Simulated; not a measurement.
# CH10BNSi2: the cost of one run

Method: UKS PBE-D4/STO-3G.

### Step 1. The system as given

Bond lengths: C1–Si2 1.817 Å, Si2–Si3 2.213 Å, Si2–B4 1.970 Å, B4–N5 1.446 Å, C1–H6 1.082 Å, C1–H7 1.107 Å, C1–H8 1.173 Å, Si2–H9 1.438 Å, Si3–H10 1.442 Å, Si3–H11 1.492 Å, Si3–H12 1.526 Å, B4–H13 1.279 Å, N5–H14 1.034 Å, N5–H15 1.023 Å. Angles (14 of 24 angles, heavy atoms first): C1–Si2–Si3 107.3°, C1–Si2–B4 112.8°, Si3–Si2–B4 109.1°, Si2–B4–N5 122.7°, C1–Si2–H9 111.0°, Si3–Si2–H9 110.0°, B4–Si2–H9 106.7°, Si2–C1–H6 113.5°, Si2–C1–H7 110.9°, Si2–C1–H8 107.3°, Si2–Si3–H10 111.4°, Si2–Si3–H11 110.1°, Si2–Si3–H12 109.0°, Si2–B4–H13 114.0°.

As a file:

```xyz
15

C    -1.9589   -0.1653   -0.7795
Si   -0.1619    0.0287   -0.5905
Si    0.6071   -1.8307    0.3300
B     0.3246    1.5596    0.5496
N     1.6951    1.8935    0.8656
H    -2.2373   -0.9725   -1.4440
H    -2.4504   -0.2672    0.2066
H    -2.3677    0.8225   -1.2611
H     0.4699    0.2446   -1.8639
H     0.3316   -2.9800   -0.4956
H     0.0040   -2.0202    1.6820
H     2.1157   -1.7028    0.5203
H    -0.6779    2.2305    0.9755
H     2.0952    1.0739    1.3537
H     2.1890    2.0346   -0.0193
```

### Step 2. Preparing the start

input.yaml reads:

```yaml
crystal:
  periodic: [false, false, false]
  atoms:
    - { symbol: C, position_ang: [-1.9589, -0.1653, -0.7795] }
    - { symbol: Si, position_ang: [-0.1619, 0.0287, -0.5905] }
    - { symbol: Si, position_ang: [0.6071, -1.8307, 0.33] }
    - { symbol: B, position_ang: [0.3246, 1.5596, 0.5496] }
    - { symbol: "N", position_ang: [1.6951, 1.8935, 0.8656] }
    - { symbol: H, position_ang: [-2.2373, -0.9725, -1.444] }
    - { symbol: H, position_ang: [-2.4504, -0.2672, 0.2066] }
    - { symbol: H, position_ang: [-2.3677, 0.8225, -1.2611] }
    - { symbol: H, position_ang: [0.4699, 0.2446, -1.8639] }
    - { symbol: H, position_ang: [0.3316, -2.98, -0.4956] }
    - { symbol: H, position_ang: [0.004, -2.0202, 1.682] }
    - { symbol: H, position_ang: [2.1157, -1.7028, 0.5203] }
    - { symbol: H, position_ang: [-0.6779, 2.2305, 0.9755] }
    - { symbol: H, position_ang: [2.0952, 1.0739, 1.3537] }
    - { symbol: H, position_ang: [2.189, 2.0346, -0.0193] }
magnetization:
  spin_polarized: true
basis:
  gaussian: { orbitals: STO-3G }
hamiltonian:
  xc: pbe
  dispersion: d4
relax:
  f_tol: 0.02
  max_steps: 40
```

Run with:

```console
dft run input.yaml --threads 1 --pin off --max-ram 2048MiB --backend cpu --events-out ev --progress --plain --runs-dir out
```

**Question.** How long does this run take on 1 thread of Intel Xeon 6975P-C (Granite Rapids), shared host, and how much memory does it need?

About 79 s, with a peak of 0.2 GiB.
